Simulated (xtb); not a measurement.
# BSiH4ClO (SMILES [SiH3]OBCl): a chain of runs, part 2 of 2

xtb 6.7.1. Earlier steps stand in the parts before.

## Step 4: Outcome

The summary covers parts 1 to 2.

| quantity | value |
| --- | --- |
| run 1, GFN0-xTB: total energy at the end | -13.03376 Eh |
| run 1, GFN0-xTB: dipole moment | 1.44 D |
| run 1, GFN0-xTB: HOMO energy | -11.68 eV |
| run 1, GFN0-xTB: LUMO energy | -6.31 eV |
| run 1, GFN0-xTB: HOMO–LUMO gap | 5.36 eV |
| run 1, GFN0-xTB: dispersion energy | -4.76 kJ/mol |
| run 1, GFN0-xTB: mean polarisability (D4 model) | 65.1 bohr³ |
| run 2, GFN0-xTB: lowest harmonic wavenumber | 44 cm⁻¹ |
| run 2, GFN0-xTB: highest harmonic wavenumber | 2160 cm⁻¹ |
| run 2, GFN0-xTB: zero-point energy | 97.8 kJ/mol |

**Reading.** The optimisation (run 1, GFN0-xTB) took 94 steps and changed the energy by -1.081 eV. All 18 modes (run 2, GFN0-xTB) are real, so the shape is a minimum at this level.

Time and hardware: of two timed runs behind this (inputs of 8 atoms), the shorter took 0.29 s of wall time and the longer 0.34 s, on one thread of AMD EPYC 7R43 (Zen 3). The hosts were shared with other jobs, which can slow a run.
